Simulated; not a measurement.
# CdTe: a trial structure relaxed, part 3 of 3

The task: take a trial cell of CdTe to zero force and stress.

DFT PBE, scalar-relativistic, plane waves, PAW.

### 4 Relaxation on the finer mesh

The end of the coarse run is the new start.

input.yaml reads:

```yaml
crystal:
  lattice:
    - [3.0662770086, 0.0, 0.0]
    - [0.0, 3.0662770086, 0.0]
    - [0.0, 0.0, 29.45287944]
  atoms:
    - { symbol: Cd, position: [0.0, 0.0, 0.2381360334] }
    - { symbol: Te, position: [0.5, 0.5, 0.3390571077] }
  periodic: [true, true, false]
basis:
  ecutwfc: 420
kpoints:
  mp_grid: { grid: [18, 18, 1] }
hamiltonian:
  xc: pbe
scf:
  occupations: { method: gaussian, width: 0.1 }
output:
  forces: true
  stress: true
  eigenvalues: true
  write_density: true
  write_potential: true
  elf: true
  volumetric_format: npy
relax:
  adjacent_minimum: "off"
  f_tol: 0.01
  max_steps: 80
  cell: { stress_2d_tol: 0.02 }
```

Started as:

```sh
$ dft run input.yaml --threads 1 --pin off --max-ram 2048MiB --backend cpu --events-out ev --progress --plain --runs-dir out
```

The log of the run (excerpt; [...] marks lines left out):

```text
Warning: RAYON_NUM_THREADS=1 ignored (pool sized by the plan → 1); use --threads N
[...]
Pseudopotentials: kind: paw
Pseudopotential: Cd, paw, valence charge 20, recommended cutoff 420 eV (normal), Cd.paw
Pseudopotential: Te, paw, valence charge 16, recommended cutoff 420 eV (normal), Te.paw
Functional definition: PBE
[...]
Crystal: 2 atoms, lattice volume = 276.918 Å³
Basis set: ecut = 420 eV, 5411 PW (Γ), exchange–correlation on 48×48×400 points (8 copies of the dense FFT grid, shifted against one another)
[...]
WARN: The output density's exchange-correlation potential varies sharply where the density is thin. Do not read a vacuum level from v_tot or v_xc, or from such a field of the output density. On a cell that repeats whose density bears no net charge and no dipole along the vacuum's axis use [...]
[... band rows left out ...]
[...]
  ° read free of the cell's end (the report's vacuum.weakly_bound_levels)
--- Relaxed structure (3 steps of the walk, 3 accepted, 1 SCFs on fresh bases) ---
  F+E_penalty+E_count = -15234.08865915 eV   max|allowed force component| = 6.113e-4 eV/Å   (the final SCF, on the basis selected at the relaxed cell)
  cell:  # Å, volume = 276.7447 Å³
    - [3.065319618877377, 0.0, 3.880881728656978e-129]
    - [0.0, 3.065319618877377, 0.0]
    - [3.7277500158807e-128, 0.0, 29.45287944]
  atoms:
    - { symbol: Cd, position: [2.47314549036362e-34, 0.0, 0.23724754522482253] }
    - { symbol: Te, position: [0.49999999999999994, 0.49999999999999994, 0.3399455958751775] }
```

Run time: 4.9 min. Hardware: 1 thread of Arm Neoverse N1, shared host; peak memory 0.63 GiB.

Relaxation path:

```
step  energy from step 1 (eV/cell)  largest force component (eV/Å)  area (Å²)
   1                        0.0000                          0.0359      9.402
   2                       -0.0008                          0.0142      9.404
   3                       -0.0009                          0.0006      9.396
   4                       -0.0009                          0.0006      9.396
```

Step 1 is the start. The plane-wave basis is chosen anew at step 4, where the geometry repeats and the energy can jump.

```
                                               before          after
                                 a (Å)          3.066          3.065
                                 b (Å)          3.066          3.065
                                 γ (°)           90.0           90.0
                        area (Å²/atom)           4.70           4.70
thickness between outermost nuclei (Å)           2.97           3.02
                 shortest distance (Å)          3.066          3.065
                           layer group  p4mm (No. 55)  p4mm (No. 55)
```

Density in a lattice plane of the grid's cell (edges 3.07 and 29.45 Å, at 0.000 of the third edge), which holds Cd.

Values in e/Å³, 12 rows by 6 columns:
```
 0.00  0.00  0.00  0.00  0.00  0.00
 0.00  0.00  0.00  0.00  0.00  0.00
 0.00  0.00  0.00  0.00  0.00  0.00
 0.00  0.00  0.00  0.00  0.00  0.00
 0.00  0.00  0.00  0.00  0.00  0.00
 0.00  0.00  0.00  0.00  0.00  0.00
 0.00  0.00  0.00  0.01  0.00  0.00
 0.06  0.10  0.19  0.26  0.19  0.10
14.68  5.07  0.42  0.14  0.42  5.07
 0.01  0.01  0.01  0.01  0.01  0.01
 0.00  0.00  0.00  0.00  0.00  0.00
 0.00  0.00  0.00  0.00  0.00  0.00
```
Columns run along the first of these edges and rows up along the second, over one cell in 6 and 12 even steps from the bottom left corner. Atoms in the plane (fractional): Cd at (0.00, 0.24).

ELF in the same plane.

Values, 12 rows by 6 columns:
```
0.00 0.00 0.00 0.00 0.00 0.00
0.00 0.00 0.00 0.00 0.00 0.00
0.00 0.00 0.00 0.00 0.00 0.00
0.00 0.00 0.00 0.00 0.00 0.00
0.00 0.00 0.00 0.00 0.00 0.00
0.00 0.00 0.00 0.00 0.00 0.00
0.00 0.01 0.02 0.02 0.02 0.01
0.06 0.16 0.36 0.46 0.36 0.16
0.70 0.49 0.22 0.21 0.22 0.49
0.27 0.23 0.12 0.07 0.12 0.23
0.00 0.00 0.00 0.00 0.00 0.00
0.00 0.00 0.00 0.00 0.00 0.00
```
Columns run along the first of these edges and rows up along the second, over one cell in 6 and 12 even steps from the bottom left corner. Atoms in the plane (fractional): Cd at (0.00, 0.24).

Both are smooth fields of the valence electrons: close to the nuclei they are not physical.

Maxima of ELF outside the ion cores: 0.83 beside Te, off the lines to its neighbours, 1.3 Å from Te.

### 5 Summary of results

The summary covers parts 1 to 3. Changes of volume or cell count from the first structure of part 1.

```
                              quantity                                value
symmetry at the end (tolerance 0.05 Å)            layer group p4mm (No. 55)
                          relaxed cell  a = 3.065 Å, b = 3.065 Å, γ = 90.0°
                                  area                         4.70 Å²/atom
    thickness between outermost nuclei                               3.02 Å
              energy over the elements                        +0.16 eV/atom
                       gap on the mesh                         none (metal)
```

The layer group p4mm (No. 55) is kept, and the area per atom shrinks by 29.4 % from the first guess. With a positive formation energy it can't be a ground state. No finished test with a distortion of lower symmetry is shown, so the end may be a saddle point. The runs treat Te without spin-orbit coupling.
